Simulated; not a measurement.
# C3H7AlO: rigid torsion scan

A script is to give a rigid torsion scan; the system is C3H7AlO.

All numbers are computed with an electronic-structure code through its Python package. Level of theory: CAM-B3LYP/def2-SVP.

## 1. The structure

Bond lengths: C1–O2 1.404 Å, O2–C3 1.377 Å, C3–C4 1.589 Å, C3–Al5 1.990 Å, C4–Al5 1.992 Å, C1–H6 1.151 Å, C1–H7 1.061 Å, C1–H8 1.138 Å, C3–H9 1.142 Å, C4–H10 1.045 Å, C4–H11 1.123 Å, Al5–H12 1.614 Å. Angles (14 of 22 angles, heavy atoms first): C1–O2–C3 106.7°, O2–C3–C4 114.3°, O2–C3–Al5 116.0°, C4–C3–Al5 66.5°, C3–C4–Al5 66.4°, C3–Al5–C4 47.0°, O2–C1–H6 105.6°, O2–C1–H7 114.1°, O2–C1–H8 108.1°, O2–C3–H9 118.6°, C4–C3–H9 109.4°, Al5–C3–H9 119.8°, C3–C4–H10 114.8°, C3–C4–H11 107.8°.

The script holds or builds the structure itself.

## 2. The script

File torsion_c3h7alo.py:

```python
'''Rigid torsion scan of C3H7AlO.'''

import dft as az
from ase import Atoms

atoms = Atoms(['C', 'O', 'C', 'C', 'Al', 'H', 'H', 'H', 'H', 'H', 'H', 'H'], positions=[
    (-1.4932, -1.1069, 0.3349),
    (-0.6938, -0.468, -0.6269),
    (0.5196, -0.2147, -0.0268),
    (1.5301, 0.6251, -0.921),
    (0.7988, 1.6444, 0.6269),
    (-2.5341, -1.2094, -0.1465),
    (-1.1253, -2.0523, 0.6463),
    (-1.6522, -0.3838, 1.1997),
    (1.078, -1.0805, 0.4662),
    (2.5283, 0.3232, -0.855),
    (1.0066, 0.8855, -1.8799),
    (0.1142, 2.9822, 1.2161),
])

# start the scan from a relaxed geometry
first = (
    az.Crystal.molecule_from_ase(atoms).calculation()
    .basis(gaussian='def2-SVP')
    .functional('cam_b3lyp')
    .relax(force_tolerance=0.02, max_steps=80)
)
atoms.positions = first.run(threads=1, pin='off').report['positions_ang']

start = atoms.get_dihedral(3, 2, 1, 0)
energies = {}
for turn in range(0, 360, 40):
    turned = atoms.copy()
    turned.set_dihedral(3, 2, 1, 0, start + turn, indices=[0, 1, 5, 6, 7])
    setup = (
        az.Crystal.molecule_from_ase(turned).calculation()
        .basis(gaussian='def2-SVP')
        .functional('cam_b3lyp')
    )
    energies[round((start + turn) % 360)] = setup.run(threads=1, pin='off').report['free_energy_ev']
floor = min(energies.values())
print('dihedral C3-C2-O1-C0 (deg)   E - E(min) (eV)')
for angle, e in sorted(energies.items()):
    print(f'{angle:8d} {(e - floor):14.3f}  ' + '#' * int(30 * (e - floor) / max(max(energies.values()) - floor, 1e-9)))
```

## 3. The run

Launch:

```
> python torsion_c3h7alo.py
```

Output:

```text
dihedral C3-C2-O1-C0 (deg)   E - E(min) (eV)
      32          0.375  ##################
      72          0.048  ##
     112          0.118  #####
     152          0.085  ####
     192          0.000
     232          0.083  ####
     272          0.148  #######
     312          0.309  ##############
     352          0.620  ##############################
```

Run time: 2 min. Hardware: 1 thread of Arm Neoverse V2, shared host; peak memory 0.36 GiB.

## 4. The relaxation of run 0, step by step

Relaxation path:

```csv
step,energy from step 1 (eV),largest force component (eV/Å)
1,0.0000,3.6980
2,-0.5067,1.0060
3,-0.6049,0.3938
4,-0.6132,0.1492
5,-0.6154,0.0473
6,-0.6160,0.0421
7,-0.6166,0.0387
8,-0.6174,0.0512
9,-0.6183,0.0848
10,-0.6197,0.1240
11,-0.6216,0.1460
12,-0.6227,0.1119
13,-0.6243,0.0562
14,-0.6244,0.0209
15,-0.6246,0.0062
```

Step 1 is the start.

Before: Bond lengths: C1–O2 1.404 Å, O2–C3 1.377 Å, C3–C4 1.589 Å, C3–Al5 1.990 Å, C4–Al5 1.992 Å, C1–H6 1.151 Å, C1–H7 1.061 Å, C1–H8 1.138 Å, C3–H9 1.142 Å, C4–H10 1.045 Å, C4–H11 1.123 Å, Al5–H12 1.614 Å. Angles (14 of 22 angles, heavy atoms first): C1–O2–C3 106.7°, O2–C3–C4 114.3°, O2–C3–Al5 116.0°, C4–C3–Al5 66.5°, C3–C4–Al5 66.4°, C3–Al5–C4 47.0°, O2–C1–H6 105.6°, O2–C1–H7 114.1°, O2–C1–H8 108.1°, O2–C3–H9 118.6°, C4–C3–H9 109.4°, Al5–C3–H9 119.8°, C3–C4–H10 114.8°, C3–C4–H11 107.8°.

After: Bond lengths: C1–O2 1.393 Å, O2–C3 1.396 Å, C3–C4 1.554 Å, C3–Al5 1.943 Å, C4–Al5 1.915 Å, C1–H6 1.099 Å, C1–H7 1.108 Å, C1–H8 1.109 Å, C3–H9 1.108 Å, C4–H10 1.097 Å, C4–H11 1.103 Å, Al5–H12 1.570 Å. Angles (14 of 22 angles, heavy atoms first): C1–O2–C3 114.1°, O2–C3–C4 114.2°, O2–C3–Al5 128.2°, C4–C3–Al5 65.3°, C3–C4–Al5 67.2°, C3–Al5–C4 47.5°, O2–C1–H6 108.1°, O2–C1–H7 112.1°, O2–C1–H8 111.6°, O2–C3–H9 111.7°, C4–C3–H9 111.5°, Al5–C3–H9 115.9°, C3–C4–H10 117.5°, C3–C4–H11 109.9°.

Run 0 is this relaxation; the runs after it count from 1.

## 5. Run by run

One row for each of the 9 runs:

```
run  turn (°)  energy from run 1 (eV)  SCF cycles  CPU time (s)
  1         0                  0.0000          18           3.7
  2        40                  0.0829          18           3.6
  3        80                  0.1481          18           3.7
  4       120                  0.3095          17           3.8
  5       160                  0.6199          18           3.7
  6       200                  0.3749          18           3.8
  7       240                  0.0481          17           3.7
  8       280                  0.1176          18           3.7
  9       320                  0.0848          19           3.7
```

## 6. What came out

| quantity | value |
| --- | --- |
| runs compared | 9 |
| range of energy | 0.620 eV |
| lowest point, turn (°) | 0 |

**Reading.** The lowest point is at 192° and the highest at 352°, 0.620 eV (59.8 kJ/mol) above it, with the rest of the molecule held. Run 0: After 14 moves the largest shift is 0.563 Å, of atom 12 (H). The scan is rigid and the energies are electronic, in a modest basis. With rigid groups the curve can differ much from the relaxed path, the start wasn't checked as a minimum of this torsion, and equivalent turns needn't return to the same energy.
